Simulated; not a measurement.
# Nb2SnTe3: from a guess to a relaxed structure, part 2 of 3

Where does this trial cell of Nb2SnTe3 go when cell and atoms are let free?

DFT PBE, scalar-relativistic, plane waves, PAW.

**4. Full relaxation**

The input, input.yaml:

```yaml
crystal:
  lattice:
    - [6.98499627, 0.0, 0.0]
    - [-3.49249814, 6.04918422, 0.0]
    - [0.0, 0.0, 3.85888889]
  atoms:
    - { symbol: Nb, position: [0.33333333, 0.66666667, 0.0] }
    - { symbol: Nb, position: [0.66666667, 0.33333333, 0.0] }
    - { symbol: Sn, position: [0.0, 0.0, 0.0] }
    - { symbol: Te, position: [0.5, 0.0, 0.5] }
    - { symbol: Te, position: [0.5, 0.5, 0.5] }
    - { symbol: Te, position: [0.0, 0.5, 0.5] }
basis:
  ecutwfc: 420
kpoints:
  mp_grid: { grid: [6, 6, 10] }
hamiltonian:
  xc: pbe
scf:
  occupations: { method: gaussian, width: 0.1 }
output:
  forces: true
  stress: true
  eigenvalues: true
relax:
  adjacent_minimum: "off"
  f_tol: 0.01
  max_steps: 80
  cell: { stress_tol: 0.05 }
```

Started as:

```bash
$ dft run input.yaml --threads 1 --pin off --max-ram 2560MiB --backend cpu --events-out ev --progress --plain --runs-dir out
```

The program printed:

```text
Warning: RAYON_NUM_THREADS=1 ignored (pool sized by the plan → 1); use --threads N
Engine: dft, aarch64-unknown-linux-gnu
Pseudopotentials: kind: paw
Pseudopotential: Nb, paw, valence charge 13, recommended cutoff 420 eV (normal), Nb.paw
Pseudopotential: Sn, paw, valence charge 14, recommended cutoff 420 eV (normal), Sn.paw
Pseudopotential: Te, paw, valence charge 16, recommended cutoff 420 eV (normal), Te.paw
Functional definition: PBE
  parameter kappa = 0.804
  parameter beta = 0.06672455060314922
  exchange = pbe_x(kappa = kappa, mu = beta*pi^2/3)
  correlation = pbe_c(beta = beta)
Crystal: 6 atoms, lattice volume = 163.052 Å³
Basis set: ecut = 420 eV, 3211 PW (Γ), exchange–correlation on 96×96×54 points (8 copies of the dense FFT grid, shifted against one another)
Bands: 53, of which v1, the nominal top of the filled ones, is band 44 counted from 1 (43 counted from 0)
Symmetry: 24 space group operations
Space group: P6/mmm (ITA 191), of the structure as read, at distance tolerance 5.5e-5 Å
k-points: 42 of 360
Non-local potential: Nb, projectors of the file, l = 0: 3, l = 1: 2, l = 2: 2, l = 3: 1
Non-local potential: Sn, projectors of the file, l = 0: 2, l = 1: 2, l = 2: 2, l = 3: 2
Non-local potential: Te, projectors of the file, l = 0: 2, l = 1: 2, l = 2: 2, l = 3: 2
PAW form: soft (Blöchl's): semilocal exchange-correlation on the pseudo side does not see the compensation charge
PAW one-centre angular grid: Nb, 590 points (default); XC on 64 Gauss nodes
PAW one-centre angular grid: Sn, 590 points (default); XC on 64 Gauss nodes
PAW one-centre angular grid: Te, 590 points (default); XC on 64 Gauss nodes
Initial density: superposition of atomic densities (neutral atoms: chi_scale 0, normalization atom), corrected by the library's trained network
Initial wavefunctions: pseudopotential atomic-orbital guess
Functional: x = pbe(κ = 0.804, μ = 0.2195149727645171), c = pbe(β = 0.06672455060314922)
SCF iter   1: F=—  HF=-36066.306098 eV  |F-HF|=—  |Δ(HF+E_count)|=         —  Δρ=4.06e-3  dr2=2.48e-2  ethr=1.77e-3  ⟨swp⟩=7.3  Hψ=8542  notcnv=0
preconditioner: auto → Kerker (q_TF=auto, 2.462 Å⁻¹)  [metal: Δε(μ)=0.010 eV  Ē_g=6.235 eV  σ=0.100 eV  W_gap=0.06  n_scr=44 (ndim 8)  ℏωp=16.5 eV  f_vac=0.000  D(μ)=7.19/eV (n_scr^D=68)]
SCF iter   2: F=—  HF=-36066.307492 eV  |F-HF|=—  |Δ(HF+E_count)|=   1.39e-3  Δρ=2.21e-3  dr2=7.49e-3  ethr=2.82e-5  ⟨swp⟩=2.0  Hψ=3144  notcnv=0  defer=1
SCF iter   3: F=—  HF=-36066.308028 eV  |F-HF|=—  |Δ(HF+E_count)|=   5.36e-4  Δρ=3.97e-4  dr2=4.23e-4  ethr=8.51e-6  ⟨swp⟩=2.3  Hψ=2882  notcnv=0  defer=1
SCF iter   4: F=—  HF=-36066.308005 eV  |F-HF|=—  |Δ(HF+E_count)|=   2.33e-5  Δρ=1.18e-4  dr2=3.52e-5  ethr=4.80e-7  ⟨swp⟩=2.0  Hψ=2881  notcnv=0  defer=1
SCF iter   5: F=—  HF=-36066.308028 eV  |F-HF|=—  |Δ(HF+E_count)|=   2.37e-5  Δρ=4.30e-5  dr2=4.22e-6  ethr=4.00e-8  ⟨swp⟩=2.9  Hψ=4242  notcnv=0  defer=1
SCF iter   6: F=—  HF=-36066.308028 eV  |F-HF|=—  |Δ(HF+E_count)|=   4.50e-9  Δρ=1.24e-5  dr2=3.69e-7  ethr=4.80e-9  ⟨swp⟩=2.5  Hψ=3874  notcnv=0  defer=1
SCF iter   7: F=-36066.308028 eV  HF=-36066.308028 eV  |F-HF|=2.09e-9  |Δ(HF+E_count)|=   1.43e-7  Δρ=4.18e-6  dr2=4.49e-8  ethr=1.14e-10  ⟨swp⟩=9.7  Hψ=8939  notcnv=0
SCF 1 converged in 7 iterations: F = -36066.308028 eV  dr2 = 4.49e-8
relax step   1: F+E_penalty+E_count = -36066.30802848 eV  Δ(F+E_penalty+E_count) = +0.000e0 eV  max|allowed force component| = 7.401e-17 eV/Å  Δτ_max = 0.0000 Å  P = +1.783 GPa  Ω = 163.052 Å³  (7 SCF iters, dr2 threshold 1.00e-7 eV, accepted)
Crystal: 6 atoms, lattice volume = 169.701 Å³
Basis set: ecut = 420 eV, 3325 PW (Γ), exchange–correlation on 96×96×54 points (8 copies of the dense FFT grid, shifted against one another)
Initial density: handed on by an earlier stage of this run
Initial wavefunctions: those handed on with the density
iter 1 solved again at ethr=9.60e-5 eV; its pass at ethr=3.10e-3 eV (dr2=8.45e-2 eV) is discarded
SCF iter   1: F=—  HF=-36066.742741 eV  |F-HF|=—  |Δ(HF+E_count)|=         —  Δρ=5.48e-3  dr2=8.56e-2  ethr=9.60e-5  ⟨swp⟩=1.3  Hψ=12217  notcnv=0
preconditioner: auto → Kerker (q_TF=auto, 2.445 Å⁻¹)  [metal: Δε(μ)=0.040 eV  Ē_g=6.195 eV  σ=0.100 eV  W_gap=0.22  n_scr=44 (ndim 8)  ℏωp=16.1 eV  f_vac=0.000  D(μ)=7.73/eV (n_scr^D=68)]
SCF iter   2: F=—  HF=-36066.735196 eV  |F-HF|=—  |Δ(HF+E_count)|=   7.54e-3  Δρ=3.46e-3  dr2=3.69e-2  ethr=9.60e-5  ⟨swp⟩=1.0  Hψ=2227  notcnv=0
SCF iter   3: F=—  HF=-36066.729037 eV  |F-HF|=—  |Δ(HF+E_count)|=   6.16e-3  Δρ=5.05e-4  dr2=6.43e-4  ethr=4.19e-5  ⟨swp⟩=2.0  Hψ=2654  notcnv=0
SCF iter   4: F=—  HF=-36066.729066 eV  |F-HF|=—  |Δ(HF+E_count)|=   2.94e-5  Δρ=1.53e-4  dr2=6.35e-5  ethr=7.30e-7  ⟨swp⟩=2.0  Hψ=3033  notcnv=0
SCF iter   5: F=—  HF=-36066.729092 eV  |F-HF|=—  |Δ(HF+E_count)|=   2.61e-5  Δρ=5.29e-5  dr2=7.68e-6  ethr=7.21e-8  ⟨swp⟩=2.0  Hψ=2999  notcnv=0
SCF iter   6: F=—  HF=-36066.729093 eV  |F-HF|=—  |Δ(HF+E_count)|=   1.18e-6  Δρ=1.63e-5  dr2=1.22e-6  ethr=8.73e-9  ⟨swp⟩=2.0  Hψ=3097  notcnv=0
SCF iter   7: F=-36066.729094 eV  HF=-36066.729094 eV  |F-HF|=1.50e-8  |Δ(HF+E_count)|=   1.84e-7  Δρ=6.00e-6  dr2=1.03e-7  ethr=6.82e-10  ⟨swp⟩=6.9  Hψ=8492  notcnv=0
SCF 2 converged in 7 iterations: F = -36066.729094 eV  dr2 = 1.03e-7
relax step   2: F+E_penalty+E_count = -36066.72909367 eV  Δ(F+E_penalty+E_count) = -4.211e-1 eV  max|allowed force component| = 1.773e-17 eV/Å  Δτ_max = 0.0000 Å  P = +0.100 GPa  Ω = 169.701 Å³  energy of the carried Pulay correction = -9.624e-4 eV  (7 SCF iters, dr2 threshold 6.00e-7 eV, accepted)
Crystal: 6 atoms, lattice volume = 169.091 Å³
Basis set: ecut = 420 eV, 3323 PW (Γ), exchange–correlation on 96×96×54 points (8 copies of the dense FFT grid, shifted against one another)
iter 1 solved again at ethr=2.65e-4 eV; its pass at ethr=3.10e-3 eV (dr2=2.33e-1 eV) is discarded
SCF iter   1: F=—  HF=-36066.885570 eV  |F-HF|=—  |Δ(HF+E_count)|=         —  Δρ=6.40e-3  dr2=2.36e-1  ethr=2.65e-4  ⟨swp⟩=1.0  Hψ=12024  notcnv=0
preconditioner: auto → Kerker (q_TF=auto, 2.447 Å⁻¹)  [metal: Δε(μ)=0.028 eV  Ē_g=6.282 eV  σ=0.100 eV  W_gap=0.16  n_scr=32 (ndim 8)  ℏωp=16.2 eV  f_vac=0.000  D(μ)=8.16/eV (n_scr^D=74)]
SCF iter   2: F=—  HF=-36066.867589 eV  |F-HF|=—  |Δ(HF+E_count)|=   1.80e-2  Δρ=3.62e-3  dr2=7.55e-2  ethr=2.65e-4  ⟨swp⟩=1.0  Hψ=2226  notcnv=0
SCF iter   3: F=—  HF=-36066.858852 eV  |F-HF|=—  |Δ(HF+E_count)|=   8.74e-3  Δρ=5.42e-4  dr2=7.90e-4  ethr=8.58e-5  ⟨swp⟩=1.5  Hψ=2591  notcnv=0  defer=5
SCF iter   4: F=—  HF=-36066.858949 eV  |F-HF|=—  |Δ(HF+E_count)|=   9.70e-5  Δρ=1.63e-4  dr2=7.24e-5  ethr=8.98e-7  ⟨swp⟩=2.0  Hψ=2929  notcnv=0  defer=5
SCF iter   5: F=—  HF=-36066.858957 eV  |F-HF|=—  |Δ(HF+E_count)|=   7.70e-6  Δρ=5.39e-5  dr2=8.03e-6  ethr=8.23e-8  ⟨swp⟩=2.0  Hψ=3091  notcnv=0  defer=5
SCF iter   6: F=—  HF=-36066.858957 eV  |F-HF|=—  |Δ(HF+E_count)|=   1.72e-7  Δρ=1.86e-5  dr2=9.74e-7  ethr=9.12e-9  ⟨swp⟩=2.0  Hψ=4015  notcnv=0  defer=5
SCF iter   7: F=-36066.858957 eV  HF=-36066.858957 eV  |F-HF|=1.33e-8  |Δ(HF+E_count)|=   7.38e-8  Δρ=5.18e-6  dr2=4.78e-8  ethr=6.82e-10  ⟨swp⟩=7.4  Hψ=8590  notcnv=0
SCF 3 converged in 7 iterations: F = -36066.858957 eV  dr2 = 4.78e-8
relax step   3: F+E_penalty+E_count = -36066.85895725 eV  Δ(F+E_penalty+E_count) = -1.299e-1 eV  max|allowed force component| = 2.236e-17 eV/Å  Δτ_max = 0.0000 Å  P = +1.497 GPa  Ω = 169.091 Å³  energy of the carried Pulay correction = -7.996e-4 eV  (7 SCF iters, dr2 threshold 6.00e-7 eV, accepted)
Crystal: 6 atoms, lattice volume = 173.135 Å³
Basis set: ecut = 420 eV, 3371 PW (Γ), exchange–correlation on 96×96×54 points (8 copies of the dense FFT grid, shifted against one another)
iter 1 solved again at ethr=2.77e-5 eV; its pass at ethr=3.10e-3 eV (dr2=2.44e-2 eV) is discarded
SCF iter   1: F=—  HF=-36066.881514 eV  |F-HF|=—  |Δ(HF+E_count)|=         —  Δρ=2.02e-3  dr2=2.43e-2  ethr=2.77e-5  ⟨swp⟩=1.1  Hψ=11209  notcnv=0
preconditioner: auto → Kerker (q_TF=auto, 2.437 Å⁻¹)  [metal: Δε(μ)=0.014 eV  Ē_g=6.223 eV  σ=0.100 eV  W_gap=0.08  n_scr=32 (ndim 8)  ℏωp=16.0 eV  f_vac=0.000  D(μ)=9.25/eV (n_scr^D=74)]
SCF iter   2: F=—  HF=-36066.879867 eV  |F-HF|=—  |Δ(HF+E_count)|=   1.65e-3  Δρ=1.06e-3  dr2=6.68e-3  ethr=2.76e-5  ⟨swp⟩=1.0  Hψ=2226  notcnv=0
SCF iter   3: F=—  HF=-36066.879223 eV  |F-HF|=—  |Δ(HF+E_count)|=   6.44e-4  Δρ=1.52e-4  dr2=6.65e-5  ethr=7.59e-6  ⟨swp⟩=1.1  Hψ=2236  notcnv=0
SCF iter   4: F=—  HF=-36066.879223 eV  |F-HF|=—  |Δ(HF+E_count)|=   2.64e-9  Δρ=5.11e-5  dr2=7.88e-6  ethr=7.55e-8  ⟨swp⟩=2.0  Hψ=2917  notcnv=0
SCF iter   5: F=—  HF=-36066.879224 eV  |F-HF|=—  |Δ(HF+E_count)|=   1.18e-6  Δρ=1.91e-5  dr2=1.10e-6  ethr=8.96e-9  ⟨swp⟩=2.0  Hψ=3927  notcnv=0
SCF iter   6: F=-36066.879224 eV  HF=-36066.879224 eV  |F-HF|=2.33e-8  |Δ(HF+E_count)|=   1.68e-7  Δρ=6.52e-6  dr2=1.02e-7  ethr=6.82e-10  ⟨swp⟩=6.5  Hψ=8556  notcnv=0
SCF 4 converged in 6 iterations: F = -36066.879224 eV  dr2 = 1.02e-7
relax step   4: F+E_penalty+E_count = -36066.87922422 eV  Δ(F+E_penalty+E_count) = -2.027e-2 eV  max|allowed force component| = 1.696e-17 eV/Å  Δτ_max = 0.0000 Å  P = +0.017 GPa  Ω = 173.135 Å³  energy of the carried Pulay correction = -1.407e-3 eV  (6 SCF iters, dr2 threshold 6.00e-7 eV, accepted)
Crystal: 6 atoms, lattice volume = 173.385 Å³
Basis set: ecut = 420 eV, 3395 PW (Γ), exchange–correlation on 96×96×54 points (8 copies of the dense FFT grid, shifted against one another)
iter 1 solved again at ethr=2.86e-7 eV; its pass at ethr=3.10e-3 eV (dr2=2.52e-4 eV) is discarded
SCF iter   1: F=—  HF=-36066.879689 eV  |F-HF|=—  |Δ(HF+E_count)|=         —  Δρ=3.26e-4  dr2=1.39e-4  ethr=2.86e-7  ⟨swp⟩=3.0  Hψ=10807  notcnv=0
preconditioner: auto → Kerker (q_TF=auto, 2.437 Å⁻¹)  [metal: Δε(μ)=0.016 eV  Ē_g=6.213 eV  σ=0.100 eV  W_gap=0.09  n_scr=32 (ndim 8)  ℏωp=16.0 eV  f_vac=0.000  D(μ)=8.97/eV (n_scr^D=74)]
SCF iter   2: F=—  HF=-36066.879681 eV  |F-HF|=—  |Δ(HF+E_count)|=   8.12e-6  Δρ=2.03e-4  dr2=6.35e-5  ethr=1.58e-7  ⟨swp⟩=1.0  Hψ=2226  notcnv=0
SCF iter   3: F=—  HF=-36066.879660 eV  |F-HF|=—  |Δ(HF+E_count)|=   2.13e-5  Δρ=2.57e-5  dr2=1.69e-6  ethr=7.22e-8  ⟨swp⟩=2.0  Hψ=2798  notcnv=0
SCF iter   4: F=—  HF=-36066.879657 eV  |F-HF|=—  |Δ(HF+E_count)|=   2.68e-6  Δρ=7.80e-6  dr2=1.99e-7  ethr=1.93e-9  ⟨swp⟩=2.0  Hψ=2705  notcnv=0
iter 5 did not close the SCF: its close was put off for the readings that it lacked (scf_convergence_deferred on its scf_iter line)
SCF iter   5: F=-36066.879657 eV  HF=-36066.879657 eV  |F-HF|=3.46e-9  |Δ(HF+E_count)|=   3.40e-8  Δρ=2.45e-6  dr2=1.40e-8  ethr=2.26e-10  ⟨swp⟩=2.0  Hψ=3109  notcnv=0
SCF iter   6: F=-36066.879657 eV  HF=-36066.879657 eV  |F-HF|=1.53e-10  |Δ(HF+E_count)|=   6.21e-9  Δρ=7.74e-7  dr2=1.34e-9  ethr=1.60e-11  ⟨swp⟩=2.4  Hψ=7730  notcnv=0
SCF 5 converged in 6 iterations: F = -36066.879657 eV  dr2 = 1.34e-9
relax step   5: F+E_penalty+E_count = -36066.87965687 eV  Δ(F+E_penalty+E_count) = -4.327e-4 eV  max|allowed force component| = 1.850e-17 eV/Å  Δτ_max = 0.0000 Å  P = -0.003 GPa  Ω = 173.385 Å³  energy of the carried Pulay correction = -1.440e-3 eV  (6 SCF iters, dr2 threshold 4.11e-8 eV, accepted)
Basis set: ecut = 420 eV, 3395 PW (Γ), exchange–correlation on 108×108×48 points (8 copies of the dense FFT grid, shifted against one another)
Initial wavefunctions: pseudopotential atomic-orbital guess (no wavefunctions were taken with the density)
iter 1 solved again at ethr=4.29e-7 eV; its pass at ethr=3.10e-3 eV (dr2=3.77e-4 eV) is discarded
SCF iter   1: F=—  HF=-36066.880749 eV  |F-HF|=—  |Δ(HF+E_count)|=         —  Δρ=3.14e-4  dr2=5.78e-6  ethr=4.29e-7  ⟨swp⟩=4.0  Hψ=14274  notcnv=0
preconditioner: auto → Kerker (q_TF=auto, 2.437 Å⁻¹)  [metal: Δε(μ)=0.015 eV  Ē_g=6.213 eV  σ=0.100 eV  W_gap=0.09  n_scr=32 (ndim 8)  ℏωp=16.0 eV  f_vac=0.000  D(μ)=8.96/eV (n_scr^D=74)]
SCF iter   2: F=—  HF=-36066.881788 eV  |F-HF|=—  |Δ(HF+E_count)|=   1.04e-3  Δρ=1.60e-4  dr2=1.53e-6  ethr=6.57e-9  ⟨swp⟩=2.0  Hψ=3120  notcnv=0
SCF iter   3: F=—  HF=-36066.882157 eV  |F-HF|=—  |Δ(HF+E_count)|=   3.69e-4  Δρ=8.28e-6  dr2=1.80e-8  ethr=1.73e-9  ⟨swp⟩=2.0  Hψ=2925  notcnv=0
SCF iter   4: F=—  HF=-36066.882157 eV  |F-HF|=—  |Δ(HF+E_count)|=   6.52e-7  Δρ=1.33e-6  dr2=2.40e-9  ethr=2.05e-11  ⟨swp⟩=2.0  Hψ=3713  notcnv=0
SCF iter   5: F=—  HF=-36066.882157 eV  |F-HF|=—  |Δ(HF+E_count)|=   5.47e-9  Δρ=2.27e-7  dr2=1.41e-10  ethr=2.73e-12  ⟨swp⟩=2.0  Hψ=2715  notcnv=0
SCF iter   6: F=-36066.882157 eV  HF=-36066.882157 eV  |F-HF|=1.46e-11  |Δ(HF+E_count)|=  1.46e-11  Δρ=9.08e-8  dr2=2.57e-11  ethr=1.00e-12  ⟨swp⟩=5.9  Hψ=8044  notcnv=0
SCF 6 converged in 6 iterations: F = -36066.882157 eV  dr2 = 2.57e-11
relax step   6: F+E_penalty+E_count = -36066.88215740 eV  Δ(F+E_penalty+E_count) = -2.501e-3 eV  max|allowed force component| = 1.773e-17 eV/Å  Δτ_max = 0.0000 Å  P = +0.013 GPa  Ω = 173.385 Å³  stress off target by 3.66e-2 GPa  SCF on the basis re-selected at this cell (its energy is not comparable with the rows above)  (6 SCF iters)
basis re-selected at this cell: Δ(F+E_penalty+E_count) = -2.501e-3 eV, ΔP = +0.016 GPa vs the last step (what re-selecting the basis moved, of the pressure what is left beyond the Pulay correction that the steps carried, after the strain that the cell walked since its last selection, with what the two solves' SCF thresholds leave and, on support functions, any second-order correction that the steps lacked; it is no measure of the basis error at this ecutwfc). The dense FFT grid was sized anew with the basis: this SCF ran on 54×54×24 points, the steps before it on 48×48×27, so part of this shift can come from that change (see relax.cell in the input reference). This SCF's stress stands 3.66e-2 GPa from its target on what of the cell is left free (relax.cell.stress_tol is 5.00e-2 GPa) and its largest allowed force component is 1.77e-17 eV/Å (relax.f_tol is 1.00e-2 eV/Å): within both
SCF converged after 6 iterations
Free energy (F): -36066.882157 eV
Harris-Foulkes:  -36066.882157 eV  (|F-HF|=1.46e-11)
Internal energy: -36066.837361 eV  (E = F + TS)
E sigma→0 (E₀):  -36066.859759 eV
Entropy (-TS):   -0.044796 eV (-7.466 meV/atom)
Fermi energy:    10.836842 eV
--- Per-component energies (eV) ---
  E_band       = -1143.637078
  E_kinetic    = 1514.935175
  E_local      = -7323.096475  (includes V_loc(G=0)·N_el)
  E_nonlocal   = -718.975058
  E_hartree    = 3962.194698
  E_xc         = -1103.906570
  E_vxc        = -830.950319  (∫ρ·V_xc dr)
  E_paw        = -24270.649330  (= ΣΔE_a)
  E_vpaw       = -1709.939307  (= ΣTr[D̂ρ^β])
  E_aug_tail   = -0.000511  (compensation charges beyond the density's cutoff)
  E_ewald      = -8127.339290
  E_smearing   = -0.044796  (= −TS)
  E_closure    = -0.000000  (closes the sum)
  Σ components = -36066.882157   (vs F -36066.882157, Δ=0.00e0)
--- Forces (eV/Å), atoms counted from 1 ---
  atom   1  Nb     0.00000000     0.00000000     0.00000000
  atom   2  Nb    -0.00000000    -0.00000000     0.00000000
  atom   3  Sn     0.00000000     0.00000000     0.00000000
  atom   4  Te     0.00000000    -0.00000000     0.00000000
  atom   5  Te    -0.00000000     0.00000000     0.00000000
  atom   6  Te     0.00000000     0.00000000     0.00000000
  max |Σ_I F_I| component: 4.63e-18 eV/Å
--- Stress (GPa, compression-positive) ---
        0.036588       0.000000       0.000000
        0.000000       0.036588       0.000000
        0.000000       0.000000      -0.033488
  P = ⅓ Tr σ = 0.0132 GPa (0.132 kbar)
--- Band table (eV; the first three rows and the last of 42) ---
  k-point 0: bands = ["-44.6162", "-44.6151", "-26.5536", "-26.5411", "-26.5411", "-26.5314", "-26.5260", "-26.5260", "-26.5208", "-26.5208", "-26.5179", "-26.5062", "-26.5062", "-26.5009", "-26.5009", "-26.5000", "-26.4987", "-20.7302", "-20.7218", "-20.7218", "-20.7128", "-20.7128", "-20.7050", "-11.2670", "-11.2670", "-11.1462", "-11.1224", "-11.1224", "-2.2883", "-1.0624", "-1.0624", "3.3384", "3.8705", "6.0226", "6.0226", "8.1263", "8.1263", "8.3974", "8.6403", "8.6403", "9.4283", "10.1926", "10.3376", "10.3376", "10.5509", "10.8615", "10.8615", "11.5928", "11.5928", "13.7930", "13.7930", "14.9300", "15.0157"]
  k-point 1: bands = ["-44.6151", "-44.6141", "-26.5529", "-26.5428", "-26.5428", "-26.5300", "-26.5238", "-26.5238", "-26.5202", "-26.5202", "-26.5178", "-26.5061", "-26.5061", "-26.5015", "-26.5015", "-26.5006", "-26.4986", "-20.7459", "-20.7238", "-20.7201", "-20.7201", "-20.7085", "-20.7085", "-11.2667", "-11.2667", "-11.1365", "-11.1254", "-11.1254", "-2.1754", "-1.0075", "-1.0075", "3.4452", "4.0400", "6.0783", "6.0783", "7.9689", "7.9689", "8.2392", "8.2392", "8.2914", "9.5162", "10.0912", "10.2917", "10.5666", "10.5666", "10.9222", "10.9222", "11.9387", "11.9387", "13.5913", "13.5913", "14.0214", "14.0214"]
  k-point 2: bands = ["-44.6123", "-44.6117", "-26.5509", "-26.5472", "-26.5472", "-26.5283", "-26.5204", "-26.5204", "-26.5164", "-26.5164", "-26.5155", "-26.5058", "-26.5058", "-26.5031", "-26.5031", "-26.5021", "-26.4985", "-20.7869", "-20.7729", "-20.7156", "-20.7156", "-20.6975", "-20.6975", "-11.2659", "-11.2659", "-11.1334", "-11.1334", "-11.1110", "-1.8546", "-0.8545", "-0.8545", "3.7515", "4.5177", "6.1675", "6.1675", "7.4153", "7.4153", "7.4304", "7.7622", "7.7622", "9.7632", "10.0770", "10.5591", "10.9666", "10.9666", "11.1396", "11.1396", "12.4840", "12.4840", "12.6709", "12.9193", "12.9193", "13.2340"]
  k-point 41: bands = ["-44.6051", "-44.6051", "-26.5586", "-26.5521", "-26.5521", "-26.5245", "-26.5245", "-26.5172", "-26.5074", "-26.5067", "-26.5067", "-26.5061", "-26.5026", "-26.5026", "-26.5000", "-26.5000", "-26.4994", "-20.8959", "-20.8959", "-20.7036", "-20.6862", "-20.6862", "-20.6687", "-11.2639", "-11.2639", "-11.1541", "-11.1541", "-11.0441", "-0.5387", "-0.5387", "-0.3867", "4.9192", "5.0517", "5.0517", "5.7779", "6.1712", "6.1712", "6.3943", "7.5274", "9.4006", "9.4006", "9.7492", "10.2144", "10.2144", "10.8523", "11.0102", "12.1586", "12.1586", "12.5970", "12.8015", "12.8015", "12.9464", "12.9464"]
--- Relaxed structure (5 steps of the walk, 5 accepted, 1 SCFs on fresh bases) ---
  F+E_penalty+E_count = -36066.88215740 eV   max|allowed force component| = 1.773e-17 eV/Å   (the final SCF, on the basis selected at the relaxed cell)
  cell:  # Å, volume = 173.3845 Å³
    - [7.594397798953414, 3.1386039683335193e-9, 0.0]
    - [-3.797198902194818, 6.57694141876898, 0.0]
    - [0.0, 0.0, 3.471307155708716]
  atoms:
    - { symbol: Nb, position: [0.33333333333333337, 0.6666666666666667, 0.0] }
    - { symbol: Nb, position: [0.6666666666666667, 0.3333333333333334, 0.0] }
    - { symbol: Sn, position: [1.352547159905192e-34, 2.383416513177871e-34, 0.0] }
    - { symbol: Te, position: [0.5000000000000001, 5.169878828456423e-26, 0.5000000000000001] }
    - { symbol: Te, position: [0.5000000000000001, 0.5000000000000001, 0.5000000000000001] }
    - { symbol: Te, position: [0.0, 0.5000000000000001, 0.5000000000000001] }
```

Run time: 2.7 min. Hardware: 1 thread of Arm Neoverse V1, shared host; peak memory 0.61 GiB.

Relaxation path:

| step | E - E(step 1) (eV/cell) | largest force component (eV/Å) | pressure (GPa) | volume (Å³) |
| --- | --- | --- | --- | --- |
| 1 | 0.0000 | 0.0000 | 1.78 | 163.05 |
| 2 | -0.4211 | 0.0000 | 0.10 | 169.70 |
| 3 | -0.5509 | 0.0000 | 1.50 | 169.09 |
| 4 | -0.5712 | 0.0000 | 0.02 | 173.14 |
| 5 | -0.5716 | 0.0000 | 0.00 | 173.38 |
| 6 | -0.5741 | 0.0000 | 0.01 | 173.38 |

Step 1 is the start. Step 6 repeats the geometry before it on a plane-wave basis chosen anew for that cell, so its energy need not be comparable with the rows above.

|  | before | after | change |
| --- | --- | --- | --- |
| a (Å) | 6.985 | 7.594 | +8.7 % |
| b (Å) | 6.985 | 7.594 | +8.7 % |
| c (Å) | 3.859 | 3.471 | -10.0 % |
| volume (Å³/atom) | 27.18 | 28.90 | +6.3 % |
| shortest distance (Å) | 2.791 | 2.796 | +0.2 % |
| space group (0.01 Å) | P6/mmm | P6/mmm | same |

The run keeps the 24 symmetry operations of the start, so it could not have lowered the symmetry.

(Continued in part 3 of 3.)
